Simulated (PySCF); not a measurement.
# From one method to the next for RaP (quartet)

What do other methods print for RaP (quartet)?

Method: method and basis as typed in the scripts; program: PySCF 2.14.0.

6 further runs of the same task are left out: 6 that didn't finish.

## Step 1: The system as given

RaP (quartet): 2 atoms, charge 0, spin multiplicity 4.

Bond lengths: Ra1–P2 3.375 Å.

## Step 2: The base run

Input file input.py:

```python
from pyscf import gto, scf, mcscf, mrpt

mol = gto.M(
    atom='Ra 0 0 0; P 0 0 3.375',
    basis='crenbl',
    ecp={'Ra': 'crenbl', 'P': 'crenbl'},
    charge=0,
    spin=3,
    verbose=4,
)
mf = scf.ROHF(mol)
mf.kernel()
mc = mcscf.CASSCF(mf, 6, 5)
mc.kernel()
mc.analyze()
mrpt.NEVPT(mc).kernel()
mf.dip_moment()
print('orbital energies (hartree):', mf.mo_energy[..., max(0, mol.nelec[1]-3):mol.nelec[0]+3].round(4))
```

Launch:

```console
python input.py
```

Log:

```text
[lines on the frontier levels of each cycle are left out]
PySCF version 2.14.0

[INPUT] verbose = 4
[INPUT] num. atoms = 2
[INPUT] num. electrons = 15
[INPUT] charge = 0
[INPUT] spin (= nelec alpha-beta = 2S) = 3
[INPUT] symmetry False subgroup None
[INPUT] Mole.unit = angstrom
[INPUT] Symbol           X                Y                Z      unit          X                Y                Z       unit  Magmom
[INPUT]  1 Ra     0.000000000000   0.000000000000   0.000000000000 AA    0.000000000000   0.000000000000   0.000000000000 Bohr   0.0
[INPUT]  2 P      0.000000000000   0.000000000000   3.375000000000 AA    0.000000000000   0.000000000000   6.377825670407 Bohr   0.0

nuclear repulsion = 7.839662384
number of shells = 22
number of NR pGTOs = 56
number of NR cGTOs = 56
basis = crenbl
ecp = {'Ra': 'crenbl', 'P': 'crenbl'}

******** <class 'pyscf.scf.rohf.ROHF'> ********
method = ROHF
initial guess = minao
damping factor = 0
level_shift factor = 0
DIIS = <class 'pyscf.scf.diis.CDIIS'>
diis_start_cycle = 1
diis_space = 8
diis_damp = 0
SCF conv_tol = 1e-09
SCF conv_tol_grad = None
SCF max_cycles = 50
direct_scf = True
direct_scf_tol = 1e-13
num. doubly occ = 6  num. singly occ = 3
Set gradient conv threshold to 3.16228e-05
init E= -8.04201917264399
cycle= 1 E= -30.0311396956826  delta_E=  -22  |g|= 0.718  |ddm|=   21
cycle= 2 E= -30.0743375927189  delta_E= -0.0432  |g|= 0.0734  |ddm|= 9.43
cycle= 3 E= -30.0776902804391  delta_E= -0.00335  |g|= 0.0372  |ddm|= 0.87
cycle= 4 E= -30.0802214743859  delta_E= -0.00253  |g|= 0.0155  |ddm|= 0.998
cycle= 5 E= -30.080922909663  delta_E= -0.000701  |g|= 0.00855  |ddm|= 0.286
cycle= 6 E= -30.0814258062016  delta_E= -0.000503  |g|= 0.00335  |ddm|= 0.387
cycle= 7 E= -30.0814878899521  delta_E= -6.21e-05  |g|= 0.00201  |ddm|= 0.113
cycle= 8 E= -30.0815067925342  delta_E= -1.89e-05  |g|= 0.000576  |ddm|= 0.0409
cycle= 9 E= -30.0815082454681  delta_E= -1.45e-06  |g|= 0.000144  |ddm|= 0.0185
cycle= 10 E= -30.0815083087984  delta_E= -6.33e-08  |g|= 5.22e-05  |ddm|= 0.00218
cycle= 11 E= -30.0815083206099  delta_E= -1.18e-08  |g|= 1.99e-05  |ddm|= 0.0012
cycle= 12 E= -30.0815083224436  delta_E= -1.83e-09  |g|= 6.59e-06  |ddm|= 0.000409
cycle= 13 E= -30.0815083226692  delta_E= -2.26e-10  |g|= 1.92e-06  |ddm|= 0.000189
Extra cycle  E= -30.0815083226851  delta_E= -1.59e-11  |g|= 1.05e-06  |ddm|= 4.55e-05
converged SCF energy = -30.0815083226851

******** <class 'pyscf.mcscf.mc1step.CASSCF'> ********
CAS (4e+1e, 6o), ncore = 5, nvir = 45
max_cycle_macro = 50
max_cycle_micro = 4
conv_tol = 1e-07
conv_tol_grad = None
orbital rotation max_stepsize = 0.02
orbital rotation threshold for CI restart = 0.01
augmented hessian ah_max_cycle = 30
augmented hessian ah_conv_tol = 1e-12
augmented hessian ah_linear dependence = 1e-14
augmented hessian ah_level shift = 1e-08
augmented hessian ah_start_tol = 2.5
augmented hessian ah_start_cycle = 3
augmented hessian ah_grad_trust_region = 3
kf_trust_region = 3
kf_interval = 4
ci_response_space = 4
ci_grad_trust_region = 3
with_dep4 0
natorb = False
canonicalization = True
sorting_mo_energy = False
ao2mo_level = 2
internal_rotation = False
******** <class 'pyscf.fci.direct_spin1.FCISolver'> ********
max. cycles = 50
conv_tol = 1e-08
davidson only = False
linear dependence = 1e-12
level shift = 0.001
max iter space = 12
nroots = 1
pspace_size = 400
spin = None
CASCI E = -30.0818148463075  S^2 = 3.7500000
Set conv_tol_grad to 0.000316228
macro iter   1 ( 21 JK    4 micro), CASSCF E = -30.0825220355508  dE = -7.07189243e-04  S^2 = 3.7500000
               |grad[o]|=0.00211  |grad[c]|=0.00256  |ddm|=0.0263  |maxRot[o]|=0.313
macro iter   2 ( 21 JK    4 micro), CASSCF E = -30.0834158090526  dE = -8.93773502e-04  S^2 = 3.7500000
               |grad[o]|=0.00451  |grad[c]|=0.00797  |ddm|=0.0176  |maxRot[o]|=0.295
macro iter   3 ( 21 JK    4 micro), CASSCF E = -30.0841283730797  dE = -7.12564027e-04  S^2 = 3.7500000
               |grad[o]|=0.00411  |grad[c]|=0.00352  |ddm|=0.0117  |maxRot[o]|=0.311
macro iter   4 ( 20 JK    4 micro), CASSCF E = -30.0846018882399  dE = -4.73515160e-04  S^2 = 3.7500000
               |grad[o]|=0.00277  |grad[c]|=0.00604  |ddm|=0.00725  |maxRot[o]|=0.226
macro iter   5 ( 21 JK    4 micro), CASSCF E = -30.0846428889989  dE = -4.10007590e-05  S^2 = 3.7500000
               |grad[o]|=0.00239  |grad[c]|=0.00287  |ddm|=0.00329  |maxRot[o]|=0.0533
macro iter   6 ( 21 JK    4 micro), CASSCF E = -30.0846506435133  dE = -7.75451442e-06  S^2 = 3.7500000
               |grad[o]|=0.00126  |grad[c]|=0.00312  |ddm|=0.00116  |maxRot[o]|=0.0315
macro iter   7 ( 21 JK    4 micro), CASSCF E = -30.0846544714089  dE = -3.82789552e-06  S^2 = 3.7500000
               |grad[o]|=0.00111  |grad[c]|=0.00374  |ddm|=0.000719  |maxRot[o]|=0.0303
macro iter   8 ( 17 JK    4 micro), CASSCF E = -30.0847791550975  dE = -1.24683689e-04  S^2 = 3.7500000
               |grad[o]|=0.00118  |grad[c]|=0.0057  |ddm|=0.0218  |maxRot[o]|=0.0818
macro iter   9 ( 21 JK    4 micro), CASSCF E = -30.0869997715058  dE = -2.22061641e-03  S^2 = 3.7500000
               |grad[o]|=0.00171  |grad[c]|=0.0115  |ddm|=0.137  |maxRot[o]|=0.233
macro iter  10 ( 21 JK    4 micro), CASSCF E = -30.0898764683771  dE = -2.87669687e-03  S^2 = 3.7500000
               |grad[o]|=0.0129  |grad[c]|=0.00573  |ddm|=0.0214  |maxRot[o]|=0.199
macro iter  11 ( 21 JK    4 micro), CASSCF E = -30.0926714022722  dE = -2.79493390e-03  S^2 = 3.7500000
               |grad[o]|=0.0119  |grad[c]|=0.00508  |ddm|=0.0219  |maxRot[o]|=0.198
macro iter  12 ( 19 JK    4 micro), CASSCF E = -30.0938701975194  dE = -1.19879525e-03  S^2 = 3.7500000
               |grad[o]|=0.00764  |grad[c]|=0.00682  |ddm|=0.0897  |maxRot[o]|=0.182
macro iter  13 ( 18 JK    4 micro), CASSCF E = -30.0940516998185  dE = -1.81502299e-04  S^2 = 3.7500000
               |grad[o]|=0.00343  |grad[c]|=0.00327  |ddm|=0.0515  |maxRot[o]|=0.0541
macro iter  14 ( 14 JK    4 micro), CASSCF E = -30.0941140689141  dE = -6.23690957e-05  S^2 = 3.7500000
               |grad[o]|=0.00178  |grad[c]|=0.0018  |ddm|=0.0204  |maxRot[o]|=0.0251
macro iter  15 ( 11 JK    4 micro), CASSCF E = -30.0941494252646  dE = -3.53563505e-05  S^2 = 3.7500000
               |grad[o]|=0.00109  |grad[c]|=0.000621  |ddm|=0.00724  |maxRot[o]|=0.034
macro iter  16 ( 10 JK    3 micro), CASSCF E = -30.0941546753139  dE = -5.25004933e-06  S^2 = 3.7500000
               |grad[o]|=0.000418  |grad[c]|=0.000137  |ddm|=0.00311  |maxRot[o]|=0.0164
macro iter  17 (  4 JK    1 micro), CASSCF E = -30.0941548583793  dE = -1.83065382e-07  S^2 = 3.7500000
               |grad[o]|=0.000109  |grad[c]|=0.000115  |ddm|=0.000431  |maxRot[o]|=0.00276
macro iter  18 (  3 JK    1 micro), CASSCF E = -30.0941548862256  dE = -2.78462942e-08  S^2 = 3.7500000
               |grad[o]|=7.23e-05  |grad[c]|=5.92e-05  |ddm|=0.000312  |maxRot[o]|=0.000342
1-step CASSCF converged in  18 macro (305 JK  65 micro) steps
CASSCF canonicalization
Density matrix diagonal elements [1.96721709 0.99987871 0.99498332 1.00577928 0.02066392 0.01147767]
CASSCF energy = -30.0941548862256
CASCI E = -30.0941548862256  E(CI) = -3.86932369261422  S^2 = 3.7500000
Natural occ [1.97299976 1.00174255 1.         0.99494234 0.02446357 0.00585177]
Natural orbital (expansion on meta-Lowdin AOs) in CAS space
               #1        #2        #3        #4        #5
0 Ra 6s          0.01601   0.02170  -0.00001  -0.00000   0.01740
0 Ra 7s          0.47837   0.83752  -0.00028  -0.00002   0.15951
0 Ra 8s          0.07569  -0.05882  -0.00006   0.00000   0.20120
0 Ra 9s         -0.03754   0.02391   0.00004  -0.00000   0.01636
0 Ra 10s        -0.00093  -0.13061  -0.00001   0.00000   0.05148
0 Ra 6px        -0.00001   0.00000  -0.00878   0.00270  -0.00000
0 Ra 6py        -0.00195  -0.00231   0.00001  -0.00000  -0.00256
0 Ra 6pz        -0.00000   0.00000  -0.00295  -0.01011  -0.00000
0 Ra 7px         0.00000  -0.00001  -0.00006  -0.00041   0.00006
0 Ra 7py         0.02555  -0.02384  -0.00001   0.00000   0.11474
0 Ra 7pz        -0.00000   0.00000  -0.00318  -0.01106  -0.00001
0 Ra 8px        -0.00001   0.00001  -0.00505   0.00224  -0.00009
0 Ra 8py        -0.07059   0.05706   0.00005  -0.00000  -0.17937
0 Ra 8pz         0.00000  -0.00000   0.00633   0.02071  -0.00000
0 Ra 9px        -0.00001   0.00000  -0.01099   0.00319   0.00002
0 Ra 9py        -0.03894   0.03782   0.00003  -0.00000   0.02324
0 Ra 9pz         0.00004  -0.00002   0.01926   0.08045   0.00014
0 Ra 10px       -0.00019   0.00010  -0.13402   0.04594  -0.00056
0 Ra 10py        0.11525  -0.29488  -0.00006   0.00001   0.29044
0 Ra 10pz        0.00000   0.00000   0.00074   0.00104  -0.00002
0 Ra 6dxy        0.00001  -0.00000   0.00321   0.01214   0.00000
0 Ra 6dyz       -0.00010  -0.00019  -0.00000  -0.00000  -0.00044
0 Ra 6dz^2       0.00005   0.00009  -0.00000  -0.00000   0.00020
0 Ra 6dxz        0.00002  -0.00000   0.01266  -0.00406  -0.00001
0 Ra 6dx2-y2     0.04385  -0.01779  -0.00004   0.00000   0.08728
0 Ra 7dxy       -0.00001   0.00000  -0.00640  -0.02487  -0.00003
0 Ra 7dyz       -0.00023  -0.00036  -0.00000  -0.00000  -0.00129
0 Ra 7dz^2      -0.00012  -0.00017  -0.00000  -0.00000  -0.00031
0 Ra 7dxz       -0.00005   0.00001  -0.02440   0.00878  -0.00012
0 Ra 7dx2-y2     0.01611  -0.02731   0.00000   0.00000   0.05499
0 Ra 8dxy       -0.00000   0.00000  -0.00138  -0.00655  -0.00001
0 Ra 8dyz       -0.00001  -0.00001  -0.00000   0.00000   0.00045
0 Ra 8dz^2      -0.00056  -0.00075  -0.00000  -0.00000  -0.00240
0 Ra 8dxz       -0.00025   0.00008  -0.17241   0.05887  -0.00075
0 Ra 8dx2-y2     0.21946  -0.17026  -0.00012   0.00000   0.45120
0 Ra 9dxy       -0.00005   0.00002  -0.02646  -0.10849  -0.00020
0 Ra 9dyz        0.00087   0.00116   0.00001  -0.00000   0.00374
0 Ra 9dz^2       0.00019   0.00029   0.00000   0.00000   0.00116
[... 160 lines left out ...]
pop of  0 Ra 10s          0.15204
pop of  0 Ra 6px          0.00152
pop of  0 Ra 6py          0.00275
pop of  0 Ra 6pz          0.01229
pop of  0 Ra 7px          0.00398
pop of  0 Ra 7py          0.00616
pop of  0 Ra 7pz          0.17240
pop of  0 Ra 8px          0.19694
pop of  0 Ra 8py          0.21389
pop of  0 Ra 8pz          1.81148
pop of  0 Ra 9px          1.79620
pop of  0 Ra 9py          1.74270
pop of  0 Ra 9pz          0.00796
pop of  0 Ra 10px         0.02044
pop of  0 Ra 10py         0.12713
pop of  0 Ra 10pz         0.00197
pop of  0 Ra 6dxy         0.00017
pop of  0 Ra 6dyz         0.00000
pop of  0 Ra 6dz^2        0.00000
pop of  0 Ra 6dxz         0.00018
pop of  0 Ra 6dx2-y2      0.00666
pop of  0 Ra 7dxy         0.00071
pop of  0 Ra 7dyz         0.00000
pop of  0 Ra 7dz^2        0.00000
pop of  0 Ra 7dxz         0.00068
pop of  0 Ra 7dx2-y2      0.00220
pop of  0 Ra 8dxy         0.00005
pop of  0 Ra 8dyz         0.00000
pop of  0 Ra 8dz^2        0.00000
pop of  0 Ra 8dxz         0.03349
pop of  0 Ra 8dx2-y2      0.13355
pop of  0 Ra 9dxy         0.01431
pop of  0 Ra 9dyz         0.00000
pop of  0 Ra 9dz^2        0.00000
pop of  0 Ra 9dxz         0.01225
pop of  0 Ra 9dx2-y2      0.01388
pop of  1 P 3s            1.62818
pop of  1 P 4s            0.04786
pop of  1 P 5s            0.24512
pop of  1 P 6s            0.02586
pop of  1 P 3px           0.03246
pop of  1 P 3py           0.05315
pop of  1 P 3pz           0.93682
pop of  1 P 4px           0.88984
pop of  1 P 4py           1.50130
pop of  1 P 4pz           0.00493
pop of  1 P 5px           0.00151
pop of  1 P 5py           0.02463
pop of  1 P 5pz           0.03472
pop of  1 P 6px           0.01057
pop of  1 P 6py           0.02724
pop of  1 P 6pz           0.00291
 ** Mulliken atomic charges  **
charge of    0Ra =      0.46711
charge of    1P =     -0.46711
Mulliken spin population analysis on meta-Lowdin AOs:
 ** Mulliken pop on meta-lowdin orthogonal AOs  **
 ** Mulliken pop  **
pop of  0 Ra 6s           0.00042
pop of  0 Ra 7s           0.68826
pop of  0 Ra 8s           0.00121
pop of  0 Ra 9s           0.00066
pop of  0 Ra 10s          0.01712
pop of  0 Ra 6px          0.00008
pop of  0 Ra 6py          0.00000
pop of  0 Ra 6pz          0.00011
pop of  0 Ra 7px          0.00000
pop of  0 Ra 7py          0.00016
pop of  0 Ra 7pz          0.00013
pop of  0 Ra 8px          0.00003
pop of  0 Ra 8py          0.00138
pop of  0 Ra 8pz          0.00047
pop of  0 Ra 9px          0.00013
pop of  0 Ra 9py          0.00154
pop of  0 Ra 9pz          0.00769
pop of  0 Ra 10px         0.02012
pop of  0 Ra 10py         0.08248
pop of  0 Ra 10pz         0.00001
pop of  0 Ra 6dxy         0.00016
pop of  0 Ra 6dyz         0.00000
pop of  0 Ra 6dz^2        0.00000
pop of  0 Ra 6dxz         0.00018
pop of  0 Ra 6dx2-y2     -0.00028
pop of  0 Ra 7dxy         0.00070
pop of  0 Ra 7dyz         0.00000
pop of  0 Ra 7dz^2        0.00000
pop of  0 Ra 7dxz         0.00068
pop of  0 Ra 7dx2-y2      0.00063
pop of  0 Ra 8dxy         0.00005
pop of  0 Ra 8dyz         0.00000
pop of  0 Ra 8dz^2        0.00000
pop of  0 Ra 8dxz         0.03327
pop of  0 Ra 8dx2-y2      0.01409
pop of  0 Ra 9dxy         0.01390
pop of  0 Ra 9dyz         0.00000
pop of  0 Ra 9dz^2        0.00000
pop of  0 Ra 9dxz         0.01223
pop of  0 Ra 9dx2-y2     -0.00030
pop of  1 P 3s            0.00986
pop of  1 P 4s            0.00566
pop of  1 P 5s            0.00262
pop of  1 P 6s            0.00297
pop of  1 P 3px           0.03242
pop of  1 P 3py           0.00846
pop of  1 P 3pz           0.93421
pop of  1 P 4px           0.88855
pop of  1 P 4py           0.16471
pop of  1 P 4pz           0.00409
pop of  1 P 5px           0.00093
pop of  1 P 5py           0.00067
pop of  1 P 5pz           0.03435
pop of  1 P 6px           0.01027
pop of  1 P 6py           0.00010
pop of  1 P 6pz           0.00280
 ** Mulliken atomic charges  **
charge of    0Ra =      9.10267
charge of    1P =      2.89733
spop of 0 Ra 6s         0.00042
spop of 0 Ra 7s         0.68826
spop of 0 Ra 8s         0.00121
spop of 0 Ra 9s         0.00066
spop of 0 Ra 10s        0.01712
spop of 0 Ra 6px        0.00008
spop of 0 Ra 6py        0.00000
spop of 0 Ra 6pz        0.00011
spop of 0 Ra 7px        0.00000
spop of 0 Ra 7py        0.00016
spop of 0 Ra 7pz        0.00013
spop of 0 Ra 8px        0.00003
spop of 0 Ra 8py        0.00138
spop of 0 Ra 8pz        0.00047
spop of 0 Ra 9px        0.00013
spop of 0 Ra 9py        0.00154
spop of 0 Ra 9pz        0.00769
spop of 0 Ra 10px       0.02012
spop of 0 Ra 10py       0.08248
spop of 0 Ra 10pz       0.00001
spop of 0 Ra 6dxy       0.00016
spop of 0 Ra 6dyz       0.00000
spop of 0 Ra 6dz^2      0.00000
spop of 0 Ra 6dxz       0.00018
spop of 0 Ra 6dx2-y2   -0.00028
spop of 0 Ra 7dxy       0.00070
spop of 0 Ra 7dyz       0.00000
spop of 0 Ra 7dz^2      0.00000
spop of 0 Ra 7dxz       0.00068
spop of 0 Ra 7dx2-y2    0.00063
spop of 0 Ra 8dxy       0.00005
spop of 0 Ra 8dyz       0.00000
spop of 0 Ra 8dz^2      0.00000
spop of 0 Ra 8dxz       0.03327
spop of 0 Ra 8dx2-y2    0.01409
spop of 0 Ra 9dxy       0.01390
spop of 0 Ra 9dyz       0.00000
spop of 0 Ra 9dz^2      0.00000
spop of 0 Ra 9dxz       0.01223
spop of 0 Ra 9dx2-y2   -0.00030
spop of 1 P 3s          0.00986
spop of 1 P 4s          0.00566
spop of 1 P 5s          0.00262
spop of 1 P 6s          0.00297
spop of 1 P 3px         0.03242
spop of 1 P 3py         0.00846
spop of 1 P 3pz         0.93421
spop of 1 P 4px         0.88855
spop of 1 P 4py         0.16471
spop of 1 P 4pz         0.00409
spop of 1 P 5px         0.00093
spop of 1 P 5py         0.00067
spop of 1 P 5pz         0.03435
spop of 1 P 6px         0.01027
spop of 1 P 6py         0.00010
spop of 1 P 6pz         0.00280
Mulliken atomic spins:
spin of  0Ra =      0.89733
spin of  1P =      2.10267

******** <class 'pyscf.mrpt.nevpt2.NEVPT'> ********
NEVPT2 (4e+1e, 6o), ncore = 5, nvir = 45
root = 0
Natural occ [1.97299976 1.00174255 1.         0.99494234 0.02446357 0.00585177]
Natural orbital (expansion on meta-Lowdin AOs) in CAS space
               #1        #2        #3        #4        #5
0 Ra 6s          0.01601   0.02170  -0.00001  -0.00000   0.01740
0 Ra 7s          0.47837   0.83752  -0.00028  -0.00002   0.15951
0 Ra 8s          0.07569  -0.05882  -0.00006   0.00000   0.20120
0 Ra 9s         -0.03754   0.02391   0.00004  -0.00000   0.01636
0 Ra 10s        -0.00093  -0.13061  -0.00001   0.00000   0.05148
0 Ra 6px        -0.00001   0.00000  -0.00878   0.00270  -0.00000
0 Ra 6py        -0.00195  -0.00231   0.00001  -0.00000  -0.00256
0 Ra 6pz        -0.00000   0.00000  -0.00295  -0.01011  -0.00000
0 Ra 7px         0.00000  -0.00001  -0.00006  -0.00041   0.00006
0 Ra 7py         0.02555  -0.02384  -0.00001   0.00000   0.11474
0 Ra 7pz        -0.00000   0.00000  -0.00318  -0.01106  -0.00001
0 Ra 8px        -0.00001   0.00001  -0.00505   0.00224  -0.00009
0 Ra 8py        -0.07059   0.05706   0.00005  -0.00000  -0.17937
0 Ra 8pz         0.00000  -0.00000   0.00633   0.02071  -0.00000
0 Ra 9px        -0.00001   0.00000  -0.01099   0.00319   0.00002
0 Ra 9py        -0.03894   0.03782   0.00003  -0.00000   0.02324
0 Ra 9pz         0.00004  -0.00002   0.01926   0.08045   0.00014
0 Ra 10px       -0.00019   0.00010  -0.13402   0.04594  -0.00056
0 Ra 10py        0.11525  -0.29488  -0.00006   0.00001   0.29044
0 Ra 10pz        0.00000   0.00000   0.00074   0.00104  -0.00002
0 Ra 6dxy        0.00001  -0.00000   0.00321   0.01214   0.00000
0 Ra 6dyz       -0.00010  -0.00019  -0.00000  -0.00000  -0.00044
0 Ra 6dz^2       0.00005   0.00009  -0.00000  -0.00000   0.00020
0 Ra 6dxz        0.00002  -0.00000   0.01266  -0.00406  -0.00001
0 Ra 6dx2-y2     0.04385  -0.01779  -0.00004   0.00000   0.08728
0 Ra 7dxy       -0.00001   0.00000  -0.00640  -0.02487  -0.00003
0 Ra 7dyz       -0.00023  -0.00036  -0.00000  -0.00000  -0.00129
0 Ra 7dz^2      -0.00012  -0.00017  -0.00000  -0.00000  -0.00031
0 Ra 7dxz       -0.00005   0.00001  -0.02440   0.00878  -0.00012
0 Ra 7dx2-y2     0.01611  -0.02731   0.00000   0.00000   0.05499
0 Ra 8dxy       -0.00000   0.00000  -0.00138  -0.00655  -0.00001
0 Ra 8dyz       -0.00001  -0.00001  -0.00000   0.00000   0.00045
0 Ra 8dz^2      -0.00056  -0.00075  -0.00000  -0.00000  -0.00240
0 Ra 8dxz       -0.00025   0.00008  -0.17241   0.05887  -0.00075
0 Ra 8dx2-y2     0.21946  -0.17026  -0.00012   0.00000   0.45120
0 Ra 9dxy       -0.00005   0.00002  -0.02646  -0.10849  -0.00020
0 Ra 9dyz        0.00087   0.00116   0.00001  -0.00000   0.00374
0 Ra 9dz^2       0.00019   0.00029   0.00000   0.00000   0.00116
0 Ra 9dxz        0.00011  -0.00002   0.10557  -0.03314   0.00012
0 Ra 9dx2-y2    -0.03491   0.02512   0.00002  -0.00000  -0.19176
1 P 3s          -0.21064   0.09593  -0.00017  -0.00000   0.02187
1 P 4s           0.00027   0.07206  -0.00004  -0.00000  -0.22199
1 P 5s           0.06540  -0.02082   0.00008   0.00000  -0.19637
1 P 6s           0.03647   0.03874   0.00000  -0.00000  -0.19188
1 P 3px          0.00012  -0.00001   0.17249  -0.05198  -0.00022
1 P 3py          0.14892  -0.06311  -0.00015   0.00000  -0.18517
1 P 3pz          0.00021  -0.00000   0.28358   0.92709  -0.00006
1 P 4px         -0.00068   0.00007  -0.90303   0.27286   0.00034
1 P 4py         -0.78263   0.35937   0.00080  -0.00002   0.29325
1 P 4pz         -0.00000   0.00000   0.01517   0.04512  -0.00021
1 P 5px         -0.00006   0.00001  -0.02650   0.00919  -0.00061
1 P 5py          0.02332  -0.03906  -0.00000   0.00000   0.49052
1 P 5pz         -0.00005   0.00000  -0.05357  -0.17692  -0.00009
1 P 6px          0.00009  -0.00002   0.09665  -0.02997   0.00033
1 P 6py         -0.08092   0.05575   0.00007  -0.00000  -0.25213
1 P 6pz         -0.00001   0.00000  -0.01495  -0.05030  -0.00004
               #6
0 Ra 6s         -0.00000
0 Ra 7s          0.00001
0 Ra 8s         -0.00002
0 Ra 9s         -0.00001
0 Ra 10s        -0.00001
0 Ra 6px         0.00106
0 Ra 6py        -0.00000
0 Ra 6pz        -0.01187
0 Ra 7px        -0.01093
0 Ra 7py        -0.00002
0 Ra 7pz        -0.02036
0 Ra 8px         0.02021
0 Ra 8py        -0.00001
0 Ra 8pz         0.00339
0 Ra 9px        -0.00290
0 Ra 9py        -0.00001
0 Ra 9pz         0.40681
0 Ra 10px        0.12051
0 Ra 10py        0.00001
0 Ra 10pz       -0.04003
0 Ra 6dxy        0.02994
0 Ra 6dyz       -0.00000
0 Ra 6dz^2      -0.00000
0 Ra 6dxz       -0.00473
0 Ra 6dx2-y2    -0.00001
0 Ra 7dxy       -0.09375
0 Ra 7dyz       -0.00001
0 Ra 7dz^2       0.00000
0 Ra 7dxz        0.02779
0 Ra 7dx2-y2    -0.00001
0 Ra 8dxy       -0.02846
0 Ra 8dyz        0.00000
0 Ra 8dz^2       0.00003
0 Ra 8dxz        0.15556
0 Ra 8dx2-y2    -0.00003
0 Ra 9dxy       -0.53072
0 Ra 9dyz        0.00002
0 Ra 9dz^2      -0.00002
0 Ra 9dxz       -0.03812
0 Ra 9dx2-y2     0.00002
1 P 3s          -0.00001
1 P 4s          -0.00008
1 P 5s          -0.00004
1 P 6s          -0.00004
1 P 3px          0.05757
1 P 3py         -0.00001
1 P 3pz         -0.12560
1 P 4px         -0.06437
1 P 4py         -0.00001
1 P 4pz         -0.60369
1 P 5px          0.16562
1 P 5py          0.00003
1 P 5pz         -0.25430
1 P 6px         -0.09240
1 P 6py         -0.00002
1 P 6pz         -0.10181
<CAS-nat-orb|mo-hf>  6      6        0.92765673
<CAS-nat-orb|mo-hf>  7      9        0.99770010
<CAS-nat-orb|mo-hf>  8      7        0.97689956
<CAS-nat-orb|mo-hf>  9      8        0.97693716
<CAS-nat-orb|mo-hf>  10     26      -0.69242292
<CAS-nat-orb|mo-hf>  11     15       0.43030101
<CAS-nat-orb|mo-hf>  11     16      -0.49530181
<CAS-nat-orb|mo-hf>  11     32      -0.53388007
Sr    (-1)',   E = -0.00475227270197
Si    (+1)',   E = -0.00065935560152
Sijrs (0)  ,   E = -0.10008696923681
Sijr  (+1) ,   E = -0.01136942859535
Srsi  (-1) ,   E = -0.02033914269991
Srs   (-2) ,   E = -0.00247288431842
Sij   (+2) ,   E = -0.00212182471288
Sir   (0)' ,   E = -0.00929674467797
Nevpt2 Energy = -0.151098622544825
Dipole moment(X, Y, Z, Debye): -0.00000,  0.00000, -6.99960
orbital energies (hartree): [-0.832  -0.6339 -0.2468 -0.0958 -0.0958 -0.0947  0.0099  0.0099  0.0219]
```

It took 9.7 s on 1 thread, shared host.

It gives: E(SCF) = -30.081508 Eh, 13 cycles, E(CAS) − E(SCF) = -0.01265 Eh, NEVPT2 = -0.15110 Eh, μ = 7.00 D (of the SCF density).

The bond length is a typed value, not an optimised one. The quartet is typed in the script; nothing here shows that it is the ground state.

Natural occupations of the active orbitals: 1.97, 1.00, 1.00, 0.99, 0.02, 0.01. All lie within 0.1 of a whole number.

(Continued in part 2 of 3.)
